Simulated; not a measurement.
# BaFeO3: one candidate of a structure search

Aim: relax a trial structure of BaFeO3 and see where it ends.

Computed with an electronic-structure code (DFT PBE, scalar-relativistic, plane waves, PAW, unless a step's input says otherwise).

### Step 1. The starting structure

The structure is tetragonal, space group P4/mmm (No. 123). The conventional cell has a = 4.301 Å, b = 4.301 Å, c = 4.732 Å, α = 90.00°, β = 90.00°, γ = 90.00°. Ba (site symmetry 4/mmm) has 4 Fe at 3.04 Å and 8 O at 3.20 Å as nearest neighbours. Around Fe (site symmetry 4/mmm) lie 2 O at 2.37 Å. O (site symmetry 4/mmm) is surrounded by 4 O at 2.15 Å and 2 Fe at 2.37 Å. O (site symmetry mmm) has 2 O at 2.15 Å as nearest neighbours.

Structure file:

```cif
data_structure
_symmetry_space_group_name_H-M 'P4/mmm'
_symmetry_Int_Tables_number 123
_cell_length_a 4.3010
_cell_length_b 4.3010
_cell_length_c 4.7319
_cell_angle_alpha 90.000
_cell_angle_beta 90.000
_cell_angle_gamma 90.000
_cell_volume 87.53
loop_
_atom_site_label
_atom_site_type_symbol
_atom_site_symmetry_multiplicity
_atom_site_Wyckoff_symbol
_atom_site_fract_x
_atom_site_fract_y
_atom_site_fract_z
_atom_site_occupancy
Ba1 Ba 1 d 0.50000 0.50000 0.50000 1
Fe1 Fe 1 b 0.00000 0.00000 0.50000 1
O1 O 1 a 0.00000 0.00000 0.00000 1
O2 O 2 f 0.00000 0.50000 0.00000 1
```

Recipe of the guess: random cell by space group and Wyckoff sites (P4/mmm, No. 123). Its size is a rough estimate.

### Step 2. Probe: one point on a coarse mesh

The input, input.yaml:

```yaml
crystal:
  lattice:
    - [4.30102834, 0.0, 0.0]
    - [0.0, 4.30102834, 0.0]
    - [0.0, 0.0, 4.73190998]
  atoms:
    - { symbol: Ba, position: [0.5, 0.5, 0.5] }
    - { symbol: Fe, position: [0.0, 0.0, 0.5], spin: 4.0 }
    - { symbol: O, position: [0.0, 0.0, 0.0] }
    - { symbol: O, position: [0.0, 0.5, 0.0] }
    - { symbol: O, position: [0.5, 0.0, 0.0] }
basis:
  ecutwfc: 420
kpoints:
  mp_grid: { grid: [4, 4, 4] }
hamiltonian:
  xc: pbe
scf:
  occupations: { method: gaussian, width: 0.1 }
  lower_state_search: "off"
output:
  forces: true
  stress: true
  eigenvalues: true
  populations: true
magnetization:
  spin_polarized: true
```

Started as:

```console
$ dft run input.yaml --threads 1 --pin off --max-ram 2560MiB --backend cpu --events-out ev --progress --plain --runs-dir out
```

Log (excerpt; [...] marks lines left out):

```text
Warning: RAYON_NUM_THREADS=1 ignored (pool sized by the plan → 1); use --threads N
[...]
Pseudopotentials: kind: paw
Pseudopotential: Ba, paw, valence charge 10, recommended cutoff 420 eV (normal), Ba.paw
Pseudopotential: Fe, paw, valence charge 16, recommended cutoff 420 eV (normal), Fe.paw
Pseudopotential: O, paw, valence charge 6, recommended cutoff 420 eV (normal), O.paw
Functional definition: PBE
[...]
Crystal: 5 atoms, lattice volume = 87.535 Å³
Basis set: ecut = 420 eV, 1695 PW (Γ), exchange–correlation on 60×60×64 points (8 copies of the dense FFT grid, shifted against one another)
Bands: 29, of which v1, the nominal top of the filled ones, is band 22 counted from 1 (21 counted from 0)
Symmetry: 16 space group operations
[...]
  atom   1  Ba     0.00000000     0.00000000     0.00000000
  atom   2  Fe    -0.00000000     0.00000000     0.00000000
  atom   3  O     -0.00000000     0.00000000     0.00000000
  atom   4  O      0.00000000     0.00000000     0.00000000
  atom   5  O      0.00000000     0.00000000     0.00000000
[...]
--- Stress (GPa, compression-positive) ---
        2.559193       0.000000       0.000000
        0.000000       2.559193       0.000000
        0.000000       0.000000     -40.121845
  P = ⅓ Tr σ = -11.6678 GPa (-116.678 kbar)
--- Band table (eV; the first three rows and the last of 36) ---
[...]
--- Löwdin populations: 5 sites ---
  site symbol       q [e]    m [muB]
     0     Ba      8.3027    -0.0142
     1     Fe     15.4467     3.0886
     2      O      6.3848     0.0065
     3      O      6.6753     0.1478
     4      O      6.6753     0.1478
  spilling = 0.011709 (of n_electrons = 44.000000)
```

Wall time 11 s (1 thread of Intel Xeon at 2.70GHz, shared host); peak memory 0.43 GiB.

Per atom:

| atom | moment in the atom's sphere (μB) | Löwdin electrons |
| --- | --- | --- |
| Ba1 | -0.05 | 8.30 |
| Fe2 | 2.90 | 15.45 |
| O3 | 0.00 | 6.38 |
| O4 | 0.14 | 6.68 |
| O5 | 0.14 | 6.68 |

The Löwdin counts miss 0.52 of the 44 electrons, which the atomic orbitals do not span, so they are no charges.

From the probe: pressure -11.7 GPa, largest force 0.00 eV/Å, gap on this mesh none (metal). A cheap, loose relaxation comes first.

### Step 3. A loose first relaxation

Changes to input.yaml since step 2:

```diff
@@ -27 +27,6 @@
   spin_polarized: true
+relax:
+  adjacent_minimum: "off"
+  f_tol: 0.04
+  max_steps: 70
+  cell: { stress_tol: 0.4 }
```

Started as:

```console
$ dft run input.yaml --threads 1 --pin off --max-ram 2560MiB --backend cpu --events-out ev --progress --plain --runs-dir out
```

Log:

```text
Warning: RAYON_NUM_THREADS=1 ignored (pool sized by the plan → 1); use --threads N
Engine: dft, x86_64-unknown-linux-gnu
[... 5 set-up lines as earlier in the session ...]
  parameter kappa = 0.804
  parameter beta = 0.06672455060314922
  exchange = pbe_x(kappa = kappa, mu = beta*pi^2/3)
  correlation = pbe_c(beta = beta)
Crystal: 5 atoms, lattice volume = 87.535 Å³
Basis set: ecut = 420 eV, 1695 PW (Γ), exchange–correlation on 60×60×64 points (8 copies of the dense FFT grid, shifted against one another)
Bands: 29, of which v1, the nominal top of the filled ones, is band 22 counted from 1 (21 counted from 0)
[... 1 set-up line as earlier in the session ...]
Space group: P4/mmm (ITA 123), of the structure as read, at distance tolerance 4.4e-5 Å
Magnetic group: BNS 123.339 (UNI 999), of the structure as read, at distance tolerance 4.4e-5 Å
k-points: 18 of 64
Non-local potential: Ba, projectors of the file, l = 0: 3, l = 1: 2, l = 2: 2, l = 3: 2
Non-local potential: Fe, projectors of the file, l = 0: 3, l = 1: 2, l = 2: 3, l = 3: 1
Non-local potential: O, projectors of the file, l = 0: 2, l = 1: 2, l = 2: 1
PAW form: soft (Blöchl's): semilocal exchange-correlation on the pseudo side does not see the compensation charge
PAW one-centre angular grid: Ba, 194 points (default); XC on 64 Gauss nodes
PAW one-centre angular grid: Fe, 590 points (default); XC on 64 Gauss nodes
PAW one-centre angular grid: O, 110 points (default); XC on 64 Gauss nodes
Initial density: superposition of atomic densities (chi_scale 0.1, normalization cell, long waves kept (reshape's long-wave potential 0.02 eV rms))
Starting moments: Σ|m| = 4 μB on 1 of 5 sites
Initial wavefunctions: pseudopotential atomic-orbital guess
Functional: x = pbe(κ = 0.804, μ = 0.2195149727645171), c = pbe(β = 0.06672455060314922)
SCF iter   1: F=—  HF=-12155.614211 eV  |F-HF|=—  |Δ(HF+E_count)|=         —  Δρ=3.71e-1 (↑1.68e-1 ↓3.71e-1)  dr2=3.36e2  dr2_m=1.77e1  M=0.237 μB ∫|m|=0.433 μB  β_m=0.30  ethr=3.10e-3  ⟨swp⟩=10.6  Hψ=6052  notcnv=0
preconditioner: auto → Kerker (q_TF=auto, 2.433 Å⁻¹)  [metal: Δε(μ)=0.018 eV  Ē_g=9.901 eV  σ=0.100 eV  W_gap=0.10  n_scr=18 (ndim 8)  ℏωp=23.1 eV  f_vac=0.000  D(μ)=2.69/eV (n_scr^D=18)]
spin=Collinear: Kerker preconditioning applied to the charge; magnetization (m = ρ↑ − ρ↓) channel mixes plain (no charge-response kernel on spin).
SCF iter   2: F=—  HF=-12134.836529 eV  |F-HF|=—  |Δ(HF+E_count)|=    2.08e1  Δρ=2.78e-1 (↑2.78e-1 ↓1.50e-1)  dr2=1.54e2  dr2_m=4.20e0  M=2.652 μB ∫|m|=2.852 μB  β_m=0.30  ethr=3.10e-3  ⟨swp⟩=5.7  Hψ=4011  notcnv=0  defer=58
SCF iter   3: F=—  HF=-12124.619516 eV  |F-HF|=—  |Δ(HF+E_count)|=    1.02e1  Δρ=1.21e-1 (↑4.35e-2 ↓1.21e-1)  dr2=2.36e1  dr2_m=3.42e0  M=2.136 μB ∫|m|=2.558 μB  β_m=0.30  ethr=3.10e-3  ⟨swp⟩=4.2  Hψ=3166  notcnv=0  defer=35
Mixer restart at iter 3: flushing history
spin-set hold released at iteration 3 (the charge has settled, or the pull on large starting moments outlasts its swing): the magnetisation degrees of freedom join the quasi-Newton model from the next iteration; the mixer history was flushed
SCF iter   4: F=—  HF=-12125.253275 eV  |F-HF|=—  |Δ(HF+E_count)|=   6.34e-1  Δρ=9.20e-2 (↑6.21e-2 ↓9.20e-2)  dr2=1.74e1  dr2_m=3.25e-1  M=3.876 μB ∫|m|=4.127 μB  β_m=0.24  ethr=3.10e-3  ⟨swp⟩=3.3  Hψ=2540  notcnv=0  defer=37
SCF iter   5: F=—  HF=-12123.693981 eV  |F-HF|=—  |Δ(HF+E_count)|=    1.56e0  Δρ=3.06e-2 (↑2.77e-2 ↓3.06e-2)  dr2=1.82e0  dr2_m=1.08e-1  M=3.273 μB ∫|m|=3.612 μB  β_m=0.40  ethr=3.10e-3  ⟨swp⟩=3.1  Hψ=2474  notcnv=0  defer=35
SCF iter   6: F=—  HF=-12123.783209 eV  |F-HF|=—  |Δ(HF+E_count)|=   8.92e-2  Δρ=8.09e-2 (↑2.18e-2 ↓8.09e-2)  dr2=1.09e1  dr2_m=1.22e0  M=2.534 μB ∫|m|=2.935 μB  β_m=0.21  ethr=3.10e-3  ⟨swp⟩=3.0  Hψ=2004  notcnv=0  defer=43  recentre
SCF iter   7: F=—  HF=-12123.635938 eV  |F-HF|=—  |Δ(HF+E_count)|=   1.47e-1  Δρ=2.46e-2 (↑2.27e-2 ↓2.46e-2)  dr2=1.91e0  dr2_m=3.14e-2  M=3.283 μB ∫|m|=3.621 μB  β_m=0.26  ethr=3.10e-3  ⟨swp⟩=2.3  Hψ=1652  notcnv=0  defer=37
SCF iter   8: F=—  HF=-12123.380603 eV  |F-HF|=—  |Δ(HF+E_count)|=   2.55e-1  Δρ=1.11e-2 (↑7.85e-3 ↓1.11e-2)  dr2=3.55e-1  dr2_m=1.37e-2  M=3.266 μB ∫|m|=3.594 μB  β_m=0.40  ethr=3.10e-3  ⟨swp⟩=2.8  Hψ=1830  notcnv=0  defer=42
SCF iter   9: F=—  HF=-12123.337499 eV  |F-HF|=—  |Δ(HF+E_count)|=   4.31e-2  Δρ=8.30e-3 (↑3.28e-3 ↓8.30e-3)  dr2=8.71e-2  dr2_m=1.32e-2  M=3.265 μB ∫|m|=3.587 μB  β_m=0.70  ethr=8.07e-4  ⟨swp⟩=2.2  Hψ=1368  notcnv=0  defer=43
SCF iter  10: F=—  HF=-12123.366368 eV  |F-HF|=—  |Δ(HF+E_count)|=   2.89e-2  Δρ=4.33e-3 (↑2.09e-3 ↓4.33e-3)  dr2=1.43e-2  dr2_m=2.54e-3  M=3.272 μB ∫|m|=3.563 μB  β_m=0.85  ethr=1.98e-4  ⟨swp⟩=2.7  Hψ=1995  notcnv=0  defer=43
SCF iter  11: F=—  HF=-12123.371234 eV  |F-HF|=—  |Δ(HF+E_count)|=   4.87e-3  Δρ=2.04e-3 (↑7.66e-4 ↓2.04e-3)  dr2=6.70e-3  dr2_m=6.17e-4  M=3.291 μB ∫|m|=3.569 μB  β_m=0.77  ethr=3.24e-5  ⟨swp⟩=2.0  Hψ=1979  notcnv=0  defer=46
SCF iter  12: F=—  HF=-12123.370799 eV  |F-HF|=—  |Δ(HF+E_count)|=   4.35e-4  Δρ=1.49e-3 (↑4.50e-4 ↓1.49e-3)  dr2=4.57e-3  dr2_m=2.69e-4  M=3.287 μB ∫|m|=3.564 μB  β_m=0.83  ethr=1.52e-5  ⟨swp⟩=1.1  Hψ=1018  notcnv=0  defer=46
SCF iter  13: F=—  HF=-12123.370770 eV  |F-HF|=—  |Δ(HF+E_count)|=   2.85e-5  Δρ=1.08e-3 (↑3.76e-4 ↓1.08e-3)  dr2=2.26e-3  dr2_m=1.54e-4  M=3.285 μB ∫|m|=3.559 μB  β_m=0.71  ethr=1.04e-5  ⟨swp⟩=1.5  Hψ=1012  notcnv=0  defer=46
SCF iter  14: F=—  HF=-12123.370618 eV  |F-HF|=—  |Δ(HF+E_count)|=   1.53e-4  Δρ=4.69e-4 (↑2.48e-4 ↓4.69e-4)  dr2=2.78e-4  dr2_m=3.01e-5  M=3.282 μB ∫|m|=3.555 μB  β_m=0.73  ethr=5.14e-6  ⟨swp⟩=2.0  Hψ=1272  notcnv=0  defer=46
SCF iter  15: F=—  HF=-12123.370604 eV  |F-HF|=—  |Δ(HF+E_count)|=   1.38e-5  Δρ=1.40e-4 (↑1.40e-4 ↓1.19e-4)  dr2=4.33e-5  dr2_m=4.42e-6  M=3.283 μB ∫|m|=3.557 μB  β_m=0.71  ethr=6.32e-7  ⟨swp⟩=2.0  Hψ=1420  notcnv=0  defer=46
SCF iter  16: F=—  HF=-12123.370833 eV  |F-HF|=—  |Δ(HF+E_count)|=   2.29e-4  Δρ=1.05e-4 (↑3.80e-5 ↓1.05e-4)  dr2=8.13e-6  dr2_m=2.85e-6  M=3.283 μB ∫|m|=3.558 μB  β_m=0.86  ethr=9.83e-8  ⟨swp⟩=2.1  Hψ=1527  notcnv=0  defer=46
SCF iter  17: F=—  HF=-12123.370837 eV  |F-HF|=—  |Δ(HF+E_count)|=   3.77e-6  Δρ=9.94e-5 (↑7.02e-5 ↓9.94e-5)  dr2=1.86e-5  dr2_m=1.26e-6  M=3.284 μB ∫|m|=3.558 μB  β_m=0.86  ethr=1.85e-8  ⟨swp⟩=2.1  Hψ=1518  notcnv=0  defer=46
SCF iter  18: F=—  HF=-12123.370835 eV  |F-HF|=—  |Δ(HF+E_count)|=   1.52e-6  Δρ=2.87e-5 (↑8.13e-6 ↓2.87e-5)  dr2=1.11e-6  dr2_m=1.39e-7  M=3.284 μB ∫|m|=3.559 μB  β_m=0.81  ethr=1.85e-8  ⟨swp⟩=2.1  Hψ=1302  notcnv=0  defer=46
SCF iter  19: F=—  HF=-12123.370835 eV  |F-HF|=—  |Δ(HF+E_count)|=   1.06e-8  Δρ=1.19e-5 (↑6.57e-6 ↓1.19e-5)  dr2=2.29e-7  dr2_m=3.31e-8  M=3.284 μB ∫|m|=3.559 μB  β_m=0.90  ethr=2.52e-9  ⟨swp⟩=2.1  Hψ=1576  notcnv=0  defer=46
SCF iter  20: F=-12123.370835 eV  HF=-12123.370835 eV  |F-HF|=1.90e-8  |Δ(HF+E_count)|=   1.30e-8  Δρ=5.08e-6 (↑2.59e-6 ↓5.08e-6)  dr2=3.31e-8  dr2_m=6.63e-9  M=3.284 μB ∫|m|=3.560 μB  ethr=2.27e-10  ⟨swp⟩=10.7  Hψ=4746  notcnv=0
SCF 1 converged in 20 iterations: F = -12123.370835 eV  dr2 = 3.31e-8
relax step   1: F+E_penalty+E_count = -12123.37083525 eV  Δ(F+E_penalty+E_count) = +0.000e0 eV  max|allowed force component| = 1.779e-29 eV/Å  Δτ_max = 0.0000 Å  P = -11.668 GPa  Ω = 87.535 Å³  (20 SCF iters, dr2 threshold 1.00e-7 eV, accepted)
[... from here on, the SCF cycles and remarks between the steps are left out ...]
relax step   2: F+E_penalty+E_count = -12124.45851099 eV  Δ(F+E_penalty+E_count) = -1.088e0 eV  max|allowed force component| = 2.485e-30 eV/Å  Δτ_max = 0.0000 Å  P = -11.191 GPa  Ω = 83.815 Å³  energy of the carried Pulay correction = +1.107e-2 eV  (12 SCF iters, dr2 threshold 5.00e-7 eV, accepted)
relax step   3: F+E_penalty+E_count = -12125.50684463 eV  Δ(F+E_penalty+E_count) = -1.048e0 eV  max|allowed force component| = 3.195e-30 eV/Å  Δτ_max = 0.0000 Å  P = -9.844 GPa  Ω = 80.074 Å³  energy of the carried Pulay correction = +2.264e-2 eV  (10 SCF iters, dr2 threshold 5.00e-7 eV, accepted)
relax step   4: F+E_penalty+E_count = -12126.55757925 eV  Δ(F+E_penalty+E_count) = -1.051e0 eV  max|allowed force component| = 6.735e-28 eV/Å  Δτ_max = 0.0000 Å  P = -7.706 GPa  Ω = 76.520 Å³  energy of the carried Pulay correction = +3.413e-2 eV  (13 SCF iters, dr2 threshold 5.00e-7 eV, accepted)
relax step   5: F+E_penalty+E_count = -12127.49585018 eV  Δ(F+E_penalty+E_count) = -9.383e-1 eV  max|allowed force component| = 9.096e-29 eV/Å  Δτ_max = 0.0000 Å  P = -3.656 GPa  Ω = 73.531 Å³  energy of the carried Pulay correction = +4.428e-2 eV  (13 SCF iters, dr2 threshold 5.00e-7 eV, accepted)
relax step   6: F+E_penalty+E_count = -12128.10566419 eV  Δ(F+E_penalty+E_count) = -6.098e-1 eV  max|allowed force component| = 1.294e-29 eV/Å  Δτ_max = 0.0000 Å  P = +1.769 GPa  Ω = 71.451 Å³  energy of the carried Pulay correction = +5.182e-2 eV  (12 SCF iters, dr2 threshold 5.00e-7 eV, accepted)
relax step   7: F+E_penalty+E_count = -12128.25459015 eV  Δ(F+E_penalty+E_count) = -1.489e-1 eV  max|allowed force component| = 2.367e-30 eV/Å  Δτ_max = 0.0000 Å  P = +1.826 GPa  Ω = 73.137 Å³  energy of the carried Pulay correction = +4.686e-2 eV  (16 SCF iters, dr2 threshold 5.00e-7 eV, accepted)
relax step   8: F+E_penalty+E_count = -12128.27632185 eV  Δ(F+E_penalty+E_count) = -2.173e-2 eV  max|allowed force component| = 2.722e-30 eV/Å  Δτ_max = 0.0000 Å  P = +0.758 GPa  Ω = 75.037 Å³  energy of the carried Pulay correction = +4.109e-2 eV  (13 SCF iters, dr2 threshold 5.00e-7 eV, accepted)
relax step   9: F+E_penalty+E_count = -12128.27762621 eV  Δ(F+E_penalty+E_count) = -1.304e-3 eV  max|allowed force component| = 2.367e-30 eV/Å  Δτ_max = 0.0000 Å  P = +0.236 GPa  Ω = 75.369 Å³  energy of the carried Pulay correction = +3.999e-2 eV  (9 SCF iters, dr2 threshold 5.00e-7 eV, accepted)
relax step  10: F+E_penalty+E_count = -12128.33243696 eV  Δ(F+E_penalty+E_count) = -5.481e-2 eV  max|allowed force component| = 6.646e-30 eV/Å  Δτ_max = 0.0000 Å  P = +1.223 GPa  Ω = 75.369 Å³  stress off target by 1.98e0 GPa  SCF on the basis re-selected at this cell (its energy is not comparable with the rows above)  (10 SCF iters)
relax step  11: F+E_penalty+E_count = -12128.33663021 eV  Δ(F+E_penalty+E_count) = -4.193e-3 eV  max|allowed force component| = 4.260e-30 eV/Å  Δτ_max = 0.0000 Å  P = -0.181 GPa  Ω = 77.251 Å³  energy of the carried Pulay correction = -5.961e-3 eV  (8 SCF iters, dr2 threshold 5.00e-7 eV, accepted)
relax step  12: F+E_penalty+E_count = -12128.34373647 eV  Δ(F+E_penalty+E_count) = -7.106e-3 eV  max|allowed force component| = 2.682e-30 eV/Å  Δτ_max = 0.0000 Å  P = -0.030 GPa  Ω = 77.251 Å³  stress off target by 3.46e-2 GPa  SCF on the basis re-selected at this cell (its energy is not comparable with the rows above)  (9 SCF iters)
basis re-selected at this cell: Δ(F+E_penalty+E_count) = -7.106e-3 eV, ΔP = +0.151 GPa vs the last step (what re-selecting the basis moved, of the pressure what is left beyond the Pulay correction that the steps carried, after the strain that the cell walked since its last selection, with what the two solves' SCF thresholds leave and, on support functions, any second-order correction that the steps lacked; it is no measure of the basis error at this ecutwfc). This SCF's stress stands 3.46e-2 GPa from its target on what of the cell is left free (relax.cell.stress_tol is 4.00e-1 GPa) and its largest allowed force component is 2.68e-30 eV/Å (relax.f_tol is 4.00e-2 eV/Å): within both
SCF converged after 9 iterations
Magnetization: 1.9042 μB (22.9521 up, 21.0479 down)
Absolute magnetization: 4.2823 μB (∫|ρ↑−ρ↓|, with the PAW one-centre terms)
Spin contamination: 1.1411 ħ² per cell (⟨S²⟩ above its minimum at these occupations)
Per-site moments (μB) at R_I (Å): [(0.012936615235347462, 1.207767928176585), (2.3520677648248616, 0.7098367828748369), (-0.16384002750633858, 0.7098367828748369), (-0.4631280746705116, 0.9771566455844543), (-0.4631280746705118, 0.9771566455844543)]
Free energy (F): -12128.343736 eV
Harris-Foulkes:  -12128.343736 eV  (|F-HF|=1.64e-11)
Internal energy: -12128.332862 eV  (E = F + TS)
E sigma→0 (E₀):  -12128.338299 eV
Entropy (-TS):   -0.010874 eV (-2.175 meV/atom)
Fermi energy:    8.313130 eV
--- Per-component energies (eV) ---
  E_band       = -409.080123
  E_kinetic    = 1028.564286
  E_local      = -4621.666552  (includes V_loc(G=0)·N_el)
  E_nonlocal   = 427.268824
  E_hartree    = 1880.663167
  E_xc         = -502.294177
  E_vxc        = -562.908462  (∫ρ·V_xc dr)
  E_paw        = -7066.129865  (= ΣΔE_a)
  E_vpaw       = -441.672459  (= ΣTr[D̂ρ^β])
  E_aug_tail   = 0.007754  (compensation charges beyond the density's cutoff)
  E_ewald      = -3274.746300
  E_smearing   = -0.010874  (= −TS)
  E_closure    = -0.000000  (closes the sum)
  Σ components = -12128.343736   (vs F -12128.343736, Δ=0.00e0)
--- Forces (eV/Å), atoms counted from 1 ---
  atom   1  Ba     0.00000000    -0.00000000     0.00000000
  atom   2  Fe     0.00000000     0.00000000     0.00000000
  atom   3  O      0.00000000     0.00000000     0.00000000
  atom   4  O      0.00000000     0.00000000     0.00000000
  atom   5  O      0.00000000     0.00000000     0.00000000
  max |Σ_I F_I| component: 2.76e-30 eV/Å
--- Stress (GPa, compression-positive) ---
       -0.034645       0.000000       0.000000
        0.000000      -0.034645       0.000000
        0.000000       0.000000      -0.019717
  P = ⅓ Tr σ = -0.0297 GPa (-0.297 kbar)
--- Band table (eV; the first three rows and the last of 36) ---
  k-point 0 ↑: bands = ["-80.7063", "-47.5546", "-46.3720", "-46.3720", "-17.9371", "-11.1013", "-7.1386", "-7.0388", "-3.2092", "-3.2092", "-2.1938", "3.7749", "3.7749", "3.8208", "5.3082", "5.3082", "5.6297", "5.8221", "6.3515", "7.5297", "7.6117", "7.6117", "7.6633", "9.4726", "9.4726", "10.8311", "12.1891", "13.7246", "13.8026"]
[... 3 lines left out ...]
--- Relaxed structure (10 steps of the walk, 10 accepted, 2 SCFs on fresh bases) ---
  F+E_penalty+E_count = -12128.34373647 eV   max|allowed force component| = 2.682e-30 eV/Å   (the final SCF, on the basis selected at the relaxed cell)
  cell:  # Å, volume = 77.2512 Å³
    - [4.737729190712505, 5.830007552590288e-34, 0.0]
    - [7.695609969419181e-34, 4.737729190712505, 0.0]
    - [0.0, 0.0, 3.441632886665875]
  atoms:
    - { symbol: Ba, position: [0.5, 0.5, 0.5] }
    - { symbol: Fe, position: [2.0080265650896993e-33, 2.866506488721693e-34, 0.5] }
    - { symbol: O, position: [-5.037404225215921e-34, -7.176481011823957e-35, 0.0] }
    - { symbol: O, position: [-1.931363575259527e-33, 0.5, 0.0] }
    - { symbol: O, position: [0.5, -7.199575319694638e-35, 0.0] }
--- Löwdin populations: 5 sites ---
  site symbol       q [e]    m [muB]
     0     Ba      8.2860     0.0123
     1     Fe     15.0719     2.9340
     2      O      6.4824    -0.0812
     3      O      6.8643    -0.5031
     4      O      6.8643    -0.5031
  spilling = 0.009800 (of n_electrons = 44.000000)
```

Wall time 1.9 min (1 thread of Intel Xeon at 2.70GHz, shared host); peak memory 0.45 GiB.

The steps of the relaxation:

| step | energy from step 1 (eV/cell) | largest force component (eV/Å) | pressure (GPa) | volume (Å³) |
| --- | --- | --- | --- | --- |
| 1 | 0.0000 | 0.0000 | -11.67 | 87.53 |
| 2 | -1.0877 | 0.0000 | -11.19 | 83.82 |
| 3 | -2.1360 | 0.0000 | -9.84 | 80.07 |
| 4 | -3.1867 | 0.0000 | -7.71 | 76.52 |
| 5 | -4.1250 | 0.0000 | -3.66 | 73.53 |
| 6 | -4.7348 | 0.0000 | 1.77 | 71.45 |
| 7 | -4.8838 | 0.0000 | 1.83 | 73.14 |
| 8 | -4.9055 | 0.0000 | 0.76 | 75.04 |
| 9 | -4.9068 | 0.0000 | 0.24 | 75.37 |
| 10 | -4.9616 | 0.0000 | 1.22 | 75.37 |
| 11 | -4.9658 | 0.0000 | -0.18 | 77.25 |
| 12 | -4.9729 | 0.0000 | -0.03 | 77.25 |

Step 1 is the start. Steps 10, 12 each repeat the geometry before them on a plane-wave basis chosen anew, so the energy can jump there without any move.

|  | before | after | change |
| --- | --- | --- | --- |
| a (Å) | 4.301 | 4.738 | +10.2 % |
| b (Å) | 4.301 | 4.738 | +10.2 % |
| c (Å) | 4.732 | 3.442 | -27.3 % |
| volume (Å³/atom) | 17.51 | 15.45 | -11.7 % |
| shortest distance (Å) | 2.151 | 1.721 | -20.0 % |
| space group (0.01 Å) | P4/mmm | P4/mmm | same |

The run keeps the 16 symmetry operations of the start, so it could not have lowered the symmetry.

Per atom:

| atom | moment in the atom's sphere (μB) | Löwdin electrons |
| --- | --- | --- |
| Ba1 | 0.01 | 8.29 |
| Fe2 | 2.35 | 15.07 |
| O3 | -0.16 | 6.48 |
| O4 | -0.46 | 6.86 |
| O5 | -0.46 | 6.86 |

The Löwdin counts miss 0.43 of the 44 electrons, which the atomic orbitals do not span, so they are no charges.

[end of part 1 of 2]
